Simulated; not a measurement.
# C₂H₇ClOSi with the probe Na+: a probe moved round a molecule

A grid of calculations on C₂H₇ClOSi (SMILES CO[SiH2]CCl) with the probe Na+, to see where the energy is lowest and how it rises around there.

The runs use an electronic-structure code; RKS PBE-D4/def2-SVP.

### 1 Where the work starts

SMILES `CO[SiH2]CCl`, 12 atoms, charge 0, spin multiplicity 1.

Atoms are counted from 1 here; the program's logs count them from 0.

Bond lengths: C1–O2 1.418 Å, C1–H6 1.110 Å, C1–H7 1.112 Å, C1–H8 1.114 Å, O2–Si3 1.673 Å, Si3–C4 1.901 Å, Si3–H9 1.501 Å, Si3–H10 1.507 Å, C4–Cl5 1.814 Å, C4–H11 1.109 Å, C4–H12 1.109 Å. Angles: O2–C1–H6 108.3°, O2–C1–H7 112.0°, O2–C1–H8 112.0°, H6–C1–H7 108.6°, H6–C1–H8 108.0°, H7–C1–H8 107.8°, C1–O2–Si3 125.2°, O2–Si3–C4 111.9°, O2–Si3–H9 105.6°, O2–Si3–H10 111.4°, C4–Si3–H9 108.1°, C4–Si3–H10 108.3°, H9–Si3–H10 111.4°, Si3–C4–Cl5 110.2°, Si3–C4–H11 111.7°, Si3–C4–H12 111.5°, Cl5–C4–H11 107.7°, Cl5–C4–H12 107.6° and more.

As a file:

```
atom    x (Å)    y (Å)    z (Å)
  C1  -1.3806  -0.0577   1.3584
  O2  -0.2133   0.7044   1.0973
 Si3   1.0933   0.1870   0.1889
  C4   0.6814   0.1051  -1.6653
 Cl5  -0.5308  -1.2066  -1.9818
  H6  -2.0037   0.4983   2.0892
  H7  -1.9806  -0.2286   0.4380
  H8  -1.1403  -1.0534   1.7975
  H9   2.1587   1.2263   0.3851
 H10   1.5650  -1.1749   0.6293
 H11   1.5820  -0.1132  -2.2754
 H12   0.2455   1.0581  -2.0271
```

This geometry comes from a loose relaxation at PBE in a small basis, which is not shown.

### 2 Relaxing the molecule

File input.yaml:

```yaml
crystal:
  periodic: [false, false, false]
  atoms:
    - { symbol: C, position_ang: [-1.380559, -0.057681, 1.358369] }
    - { symbol: O, position_ang: [-0.213261, 0.704433, 1.097275] }
    - { symbol: Si, position_ang: [1.093328, 0.187001, 0.188943] }
    - { symbol: C, position_ang: [0.681442, 0.105063, -1.665315] }
    - { symbol: Cl, position_ang: [-0.530755, -1.206641, -1.981772] }
    - { symbol: H, position_ang: [-2.003675, 0.498314, 2.089152] }
    - { symbol: H, position_ang: [-1.98061, -0.228562, 0.438014] }
    - { symbol: H, position_ang: [-1.140297, -1.053433, 1.797519] }
    - { symbol: H, position_ang: [2.158717, 1.226269, 0.385063] }
    - { symbol: H, position_ang: [1.565011, -1.174947, 0.629324] }
    - { symbol: H, position_ang: [1.582021, -0.113158, -2.275444] }
    - { symbol: H, position_ang: [0.245537, 1.058141, -2.027129] }
basis:
  gaussian: { orbitals: def2-SVP }
hamiltonian:
  xc: pbe
  dispersion: d4
output:
  forces: true
relax:
  f_tol: 0.003
  max_steps: 120
```

Command:

```sh
> dft run input.yaml --threads 1 --pin off --max-ram 2560MiB --backend cpu --events-out ev --progress --plain --runs-dir out
```

The program printed, shortened:

```text
Warning: RAYON_NUM_THREADS=1 ignored (pool sized by the plan → 1); use --threads N
[...]
Functional definition: PBE
[...]
1256 factors; their error is unknown
[...]
mean field -24611.93746983 eV, -904.4720194459 hartree, gradient 6.6e-5 eV, S^2 0.000000; 0 other end points of the search recorded, 0 dependent functions left out
[...]
reference -24611.93750659 eV, -904.4720207969 hartree; 29, 29 occupied and 84, 84 virtual orbitals, 1256 factors
relax step   1: F+E_penalty+E_count = -24612.20511908 eV  Δ(F+E_penalty+E_count) = +0.000e0 eV  max|allowed force component| = 2.498e-2 eV/Å  Δτ_max = 0.0000 Å  (28 SCF iters, accepted)
[...]
relax step   6: F+E_penalty+E_count = -24612.20559271 eV  Δ(F+E_penalty+E_count) = -3.748e-5 eV  max|allowed force component| = 9.554e-3 eV/Å  Δτ_max = 0.0133 Å  (30 SCF iters, accepted)
[...]
relax step   7: F+E_penalty+E_count = -24612.20560039 eV  Δ(F+E_penalty+E_count) = -7.679e-6 eV  max|allowed force component| = 2.877e-3 eV/Å  Δτ_max = 0.0027 Å  (23 SCF iters, accepted)
1256 factors; their error is unknown
[...]
mean field -24611.93765295 eV, -904.4720261754 hartree, gradient 1.3e-5 eV, S^2 0.000000; 1 other end points of the search recorded, 0 dependent functions left out
[...]
reference -24611.93768963 eV, -904.4720275233 hartree; 29, 29 occupied and 84, 84 virtual orbitals, 1256 factors
Total energy: -24612.20563707 eV, -904.4818744100 hartree
Atom 0 at    -1.383623    -0.056605     1.356021 Å, force    -0.002877    -0.001023     0.001594 eV/Å
Atom 1 at    -0.226496     0.716078     1.085434 Å, force     0.000259     0.000139     0.000426 eV/Å
Atom 2 at     1.088781     0.198712     0.189774 Å, force     0.000488     0.001637    -0.000356 eV/Å
Atom 3 at     0.689825     0.094516    -1.666360 Å, force    -0.001084    -0.001429    -0.000161 eV/Å
Atom 4 at    -0.533195    -1.208827    -1.969513 Å, force    -0.000538    -0.000393    -0.000428 eV/Å
Atom 5 at    -1.970993     0.457229     2.144919 Å, force     0.002056    -0.001428    -0.002793 eV/Å
Atom 6 at    -2.024408    -0.171086     0.454418 Å, force     0.001342     0.000210     0.001624 eV/Å
Atom 7 at    -1.130429    -1.078144     1.723444 Å, force    -0.000258     0.001998    -0.000905 eV/Å
Atom 8 at     2.147627     1.245245     0.382822 Å, force     0.000271    -0.000070     0.001192 eV/Å
Atom 9 at     1.561703    -1.157849     0.645087 Å, force    -0.000342     0.000323    -0.000644 eV/Å
Atom 10 at     1.592146    -0.141134    -2.267741 Å, force     0.000259     0.000178     0.000000 eV/Å
Atom 11 at     0.265960     1.046662    -2.044307 Å, force     0.000424    -0.000141     0.000450 eV/Å
Dipole moment:     0.072375     0.041507    -0.040587 e Å
```

Wall time 37 s (1 thread of Arm Neoverse V1, shared host); peak memory 0.15 GiB.

Step by step:

```
step  energy from step 1 (eV)  largest force component (eV/Å)
   1                   0.0000                          0.0250
   2                  -0.0001                          0.0093
   3                  -0.0002                          0.0097
   4                  -0.0004                          0.0239
   5                  -0.0004                          0.0192
   6                  -0.0005                          0.0096
   7                  -0.0005                          0.0029
```

Distances of close pairs at the start and the end, largest changes first:

```
  bond  before (Å)  after (Å)  change (Å)
C4–Cl5       1.814      1.813      -0.001
 C1–O2       1.418      1.417      -0.001
 C1–H8       1.114      1.115      +0.000
C4–H11       1.109      1.110      +0.000
Si3–C4       1.901      1.901      +0.000
 C1–H7       1.112      1.112      +0.000
C4–H12       1.109      1.109      -0.000
O2–Si3       1.673      1.673      -0.000
```

### 3 Plan of the scan

The probe is moved over the plane through the molecule's long axis and the normal of its main plane (x and y are the axes of that plane, centred on the molecule).

The axes are (1) x of the probe's Na atom: 11 values from −6.10 Å; (2) z of the probe's Na atom: 9 values from −4.88 Å.

Nothing else is relaxed (molecule and probe rigid). Energies count from molecule and probe far apart, each relaxed in its own basis (no counterpoise correction). Points are written as (first, second).

The probe Na+ moves over a plane: the plane through the molecule's long axis and the normal of its main plane. The molecule is turned into the frame of its main axes, as the inputs below show.

Below, 3 of the grid's runs; all are launched alike.

### 4 Grid point (2.44 Å, 2.44 Å)

File input.yaml:

```yaml
crystal:
  periodic: [false, false, false]
  atoms:
    - { symbol: C, position_ang: [1.762142, -1.017856, -0.02883] }
    - { symbol: O, position_ang: [1.447201, 0.337217, 0.242808] }
    - { symbol: Si, position_ang: [0.151382, 1.17322, -0.406639] }
    - { symbol: C, position_ang: [-1.504942, 0.609586, 0.337782] }
    - { symbol: Cl, position_ang: [-1.855784, -1.102166, -0.145121] }
    - { symbol: H, position_ang: [2.781373, -1.224657, 0.358198] }
    - { symbol: H, position_ang: [1.048024, -1.714677, 0.462165] }
    - { symbol: H, position_ang: [1.75531, -1.240132, -1.121165] }
    - { symbol: H, position_ang: [0.367696, 2.610802, -0.032181] }
    - { symbol: H, position_ang: [0.078891, 0.995403, -1.901413] }
    - { symbol: H, position_ang: [-2.348302, 1.240014, -0.012472] }
    - { symbol: H, position_ang: [-1.485987, 0.648372, 1.445583] }
    - { symbol: Na, position_ang: [2.44, 0.0, 2.44] }
total_charge: 1
basis:
  gaussian: { orbitals: def2-SVP }
hamiltonian:
  xc: pbe
  dispersion: d4
output:
  forces: true
```

Command:

```sh
> dft run input.yaml --threads 1 --pin off --max-ram 2560MiB --backend cpu --events-out ev --progress --plain --runs-dir out
```

The program printed, shortened:

```text
Warning: RAYON_NUM_THREADS=1 ignored (pool sized by the plan → 1); use --threads N
[...]
[... 1 set-up line as earlier in the session ...]
[...]
1431 factors; their error is unknown
[...]
mean field -29018.47577688 eV, -1066.4093153712 hartree, gradient 7.3e-5 eV, S^2 0.000000; 0 other end points of the search recorded, 0 dependent functions left out
[...]
reference -29018.47583775 eV, -1066.4093176080 hartree; 34, 34 occupied and 94, 94 virtual orbitals, 1431 factors
Total energy: -29018.77813730 eV, -1066.4204269114 hartree
Atom 0 at     1.762142    -1.017856    -0.028830 Å, force    -0.175460    -0.470552    -0.311829 eV/Å
Atom 1 at     1.447201     0.337217     0.242808 Å, force     0.917368    -0.258818     1.193235 eV/Å
Atom 2 at     0.151382     1.173220    -0.406639 Å, force    -1.480930     0.909432    -0.885722 eV/Å
Atom 3 at    -1.504942     0.609586     0.337782 Å, force     0.209350    -0.190585     0.037570 eV/Å
Atom 4 at    -1.855784    -1.102166    -0.145121 Å, force     0.127824     0.022662     0.031880 eV/Å
Atom 5 at     2.781373    -1.224657     0.358198 Å, force     0.258952    -0.113566    -0.201195 eV/Å
Atom 6 at     1.048024    -1.714677     0.462165 Å, force    -0.106599    -0.026740    -0.066342 eV/Å
Atom 7 at     1.755310    -1.240132    -1.121165 Å, force     0.091024    -0.012908     0.152182 eV/Å
Atom 8 at     0.367696     2.610802    -0.032181 Å, force     0.170452    -0.082821     0.086440 eV/Å
Atom 9 at     0.078891     0.995403    -1.901413 Å, force     0.189200    -0.094450     0.169815 eV/Å
Atom 10 at    -2.348302     1.240014    -0.012472 Å, force     0.062692     0.049304     0.001813 eV/Å
Atom 11 at    -1.485987     0.648372     1.445583 Å, force    -0.109787     0.047126     0.044941 eV/Å
Atom 12 at     2.440000     0.000000     2.440000 Å, force    -0.154086     0.221915    -0.252788 eV/Å
Dipole moment:     1.832446     0.098429     1.703748 e Å
```

Wall time 7 s (1 thread of Arm Neoverse V1, shared host); peak memory 0.17 GiB.

Energy on the map's scale: −87 kJ/mol.

### 5 Grid point (−2.44 Å, −4.88 Å)

input.yaml: that of step 4 with these lines changed.

```diff
@@ -15,3 +15,3 @@
     - { symbol: H, position_ang: [-1.485987, 0.648372, 1.445583] }
-    - { symbol: Na, position_ang: [2.44, 0.0, 2.44] }
+    - { symbol: Na, position_ang: [-2.44, 0.0, -4.88] }
 total_charge: 1
```

Command:

```sh
> dft run input.yaml --threads 1 --pin off --max-ram 2560MiB --backend cpu --events-out ev --progress --plain --runs-dir out
```

The program printed, shortened:

```text
Warning: RAYON_NUM_THREADS=1 ignored (pool sized by the plan → 1); use --threads N
[...]
[... 1 set-up line as earlier in the session ...]
[...]
1431 factors; their error is unknown
[...]
mean field -29017.80070726 eV, -1066.3845070201 hartree, gradient 1.1e-5 eV, S^2 0.000000; 0 other end points of the search recorded, 0 dependent functions left out
[...]
reference -29017.80078434 eV, -1066.3845098528 hartree; 34, 34 occupied and 94, 94 virtual orbitals, 1431 factors
Total energy: -29018.10891583 eV, -1066.3958334760 hartree
Atom 0 at     1.762142    -1.017856    -0.028830 Å, force     0.066870    -0.160204     0.048132 eV/Å
Atom 1 at     1.447201     0.337217     0.242808 Å, force    -0.246554     0.157457    -0.240117 eV/Å
Atom 2 at     0.151382     1.173220    -0.406639 Å, force     0.342506     0.071695     0.643374 eV/Å
Atom 3 at    -1.504942     0.609586     0.337782 Å, force     0.005675     0.063986    -0.130312 eV/Å
Atom 4 at    -1.855784    -1.102166    -0.145121 Å, force    -0.085049    -0.047759    -0.179748 eV/Å
Atom 5 at     2.781373    -1.224657     0.358198 Å, force    -0.041358     0.014008    -0.018199 eV/Å
Atom 6 at     1.048024    -1.714677     0.462165 Å, force     0.022624     0.015904     0.012820 eV/Å
Atom 7 at     1.755310    -1.240132    -1.121165 Å, force     0.022910     0.011666    -0.014118 eV/Å
Atom 8 at     0.367696     2.610802    -0.032181 Å, force    -0.042160    -0.037337    -0.105981 eV/Å
Atom 9 at     0.078891     0.995403    -1.901413 Å, force    -0.108640    -0.053394    -0.257136 eV/Å
Atom 10 at    -2.348302     1.240014    -0.012472 Å, force    -0.032458     0.008953     0.060866 eV/Å
Atom 11 at    -1.485987     0.648372     1.445583 Å, force     0.018535    -0.011333    -0.018873 eV/Å
Atom 12 at    -2.440000     0.000000    -4.880000 Å, force     0.077101    -0.033642     0.199292 eV/Å
Dipole moment:    -1.753634     0.111069    -3.703249 e Å
```

Wall time 6.5 s (1 thread of Arm Neoverse V1, shared host); peak memory 0.17 GiB.

On the map this point reads −22 kJ/mol.

### 6 The run at (6.10 Å, 3.66 Å)

input.yaml: that of step 5 with these lines changed.

```diff
@@ -15,3 +15,3 @@
     - { symbol: H, position_ang: [-1.485987, 0.648372, 1.445583] }
-    - { symbol: Na, position_ang: [-2.44, 0.0, -4.88] }
+    - { symbol: Na, position_ang: [6.1, 0.0, 3.66] }
 total_charge: 1
```

Command:

```sh
> dft run input.yaml --threads 1 --pin off --max-ram 2560MiB --backend cpu --events-out ev --progress --plain --runs-dir out
```

The program printed, shortened:

```text
Warning: RAYON_NUM_THREADS=1 ignored (pool sized by the plan → 1); use --threads N
[...]
[... 1 set-up line as earlier in the session ...]
[...]
1431 factors; their error is unknown
[...]
mean field -29017.67775038 eV, -1066.3799884381 hartree, gradient 5.8e-5 eV, S^2 0.000000; 0 other end points of the search recorded, 0 dependent functions left out
[...]
reference -29017.67784381 eV, -1066.3799918716 hartree; 34, 34 occupied and 94, 94 virtual orbitals, 1431 factors
Total energy: -29017.95234943 eV, -1066.3900797670 hartree
Atom 0 at     1.762142    -1.017856    -0.028830 Å, force    -0.176985     0.104137    -0.050922 eV/Å
Atom 1 at     1.447201     0.337217     0.242808 Å, force     0.308156    -0.156552     0.171525 eV/Å
Atom 2 at     0.151382     1.173220    -0.406639 Å, force    -0.421474     0.146365    -0.203730 eV/Å
Atom 3 at    -1.504942     0.609586     0.337782 Å, force     0.056364    -0.036297     0.008719 eV/Å
Atom 4 at    -1.855784    -1.102166    -0.145121 Å, force     0.050401     0.015678     0.008668 eV/Å
Atom 5 at     2.781373    -1.224657     0.358198 Å, force     0.084367    -0.048570    -0.000426 eV/Å
Atom 6 at     1.048024    -1.714677     0.462165 Å, force     0.004226    -0.011971    -0.011339 eV/Å
Atom 7 at     1.755310    -1.240132    -1.121165 Å, force     0.023485    -0.017081     0.031289 eV/Å
Atom 8 at     0.367696     2.610802    -0.032181 Å, force     0.062824    -0.013262     0.025730 eV/Å
Atom 9 at     0.078891     0.995403    -1.901413 Å, force     0.058264    -0.012251     0.044234 eV/Å
Atom 10 at    -2.348302     1.240014    -0.012472 Å, force     0.018634     0.007426    -0.000455 eV/Å
Atom 11 at    -1.485987     0.648372     1.445583 Å, force    -0.026918     0.011055     0.006145 eV/Å
Atom 12 at     6.100000     0.000000     3.660000 Å, force    -0.041344     0.011322    -0.029439 eV/Å
Dipole moment:     5.133982     0.101677     3.088022 e Å
```

Wall time 5.7 s (1 thread of Arm Neoverse V1, shared host); peak memory 0.17 GiB.

Energy on the map's scale: −7 kJ/mol.

### 7 All points together

79 points were computed, and 20 have no value (skipped by design, atoms too close, or no result). Energies in kJ/mol, from molecule and probe far apart, each relaxed in its own basis (no counterpoise correction):

```tsv
z of the probe's Na atom (Å) ↓, x of the probe's Na atom (Å) →	−6.10	−4.88	−3.66	−2.44	−1.22	0.00	1.22	2.44	3.66	4.88	6.10
4.88	0	−2	−4	−7	−9	−12	−15	−15	−11	−7	−4
3.66	−3	−9	−19	−27	−28	−41	−49	−44	−28	−14	−7
2.44	−9	−26	−43	–	–	−50	−85	−87	−61	−28	−11
1.22	−17	−47	−41	–	–	–	–	–	−48	−42	−15
0.00	−22	−56	–	–	–	–	–	–	–	−44	−16
−1.22	−20	−53	−45	–	–	–	–	–	−51	−35	−12
−2.44	−13	−36	−65	−77	−35	–	34	−40	−43	−19	−7
−3.66	−7	−17	−36	−57	−71	−56	−53	−38	−20	−9	−4
−4.88	−4	−7	−14	−22	−31	−33	−26	−16	−8	−4	−2
```

On the same grid, largest force on an atom (eV/Å):

```csv
"z of the probe's Na atom (Å) ↓, x of the probe's Na atom (Å) →",−6.10,−4.88,−3.66,−2.44,−1.22,0.00,1.22,2.44,3.66,4.88,6.10
4.88,0.34,0.41,0.48,0.51,0.49,0.50,0.57,0.59,0.54,0.46,0.38
3.66,0.44,0.58,0.75,0.87,0.82,0.85,1.07,1.08,0.87,0.65,0.49
2.44,0.55,0.80,1.16,–,–,1.75,2.09,1.95,1.43,0.93,0.62
1.22,0.64,1.00,1.51,–,–,–,–,–,2.04,1.22,0.73
0.00,0.67,1.05,–,–,–,–,–,–,–,1.30,0.76
−1.22,0.62,0.93,1.38,–,–,–,–,–,1.89,1.12,0.69
−2.44,0.52,0.73,1.01,1.48,2.59,–,3.35,1.84,1.24,0.83,0.57
−3.66,0.42,0.55,0.73,1.05,1.63,1.84,1.78,1.16,0.82,0.60,0.46
−4.88,0.34,0.43,0.55,0.73,0.98,1.11,1.00,0.76,0.58,0.45,0.36
```

### 8 What came out

| quantity | value |
| --- | --- |
| lowest point | (2.44 Å, 2.44 Å) [nearest 1 O and 1 H at 2.44 Å], −87 kJ/mol |
| highest computed point (blank points may lie higher) | (1.22 Å, −2.44 Å), 121 kJ/mol above the lowest |
| largest force on an atom (eV/Å) | 0.34 at (−6.10 Å, −4.88 Å) to 3.35 at (1.22 Å, −2.44 Å); 1.95 at the lowest point |
| time for the whole task | 10 min on 1 thread, shared host |

The lowest computed point is at (2.44 Å, 2.44 Å) [nearest 1 O and 1 H at 2.44 Å], −87 kJ/mol from molecule and probe far apart, each relaxed in its own basis (no counterpoise correction). The grid is coarse, so the lowest point of the scanned range may lie between grid points; coordinates that were held can hide deeper minima. The highest computed point, (1.22 Å, −2.44 Å) [nearest 1 H at 1.61 Å], lies 121 kJ/mol above the lowest. Between some neighbouring points the energy changes steeply, from close contacts of the rigid frames or a change of state; the map doesn't tell which. No counterpoise correction was made, so wells between separate parts tend to come out somewhat too deep.
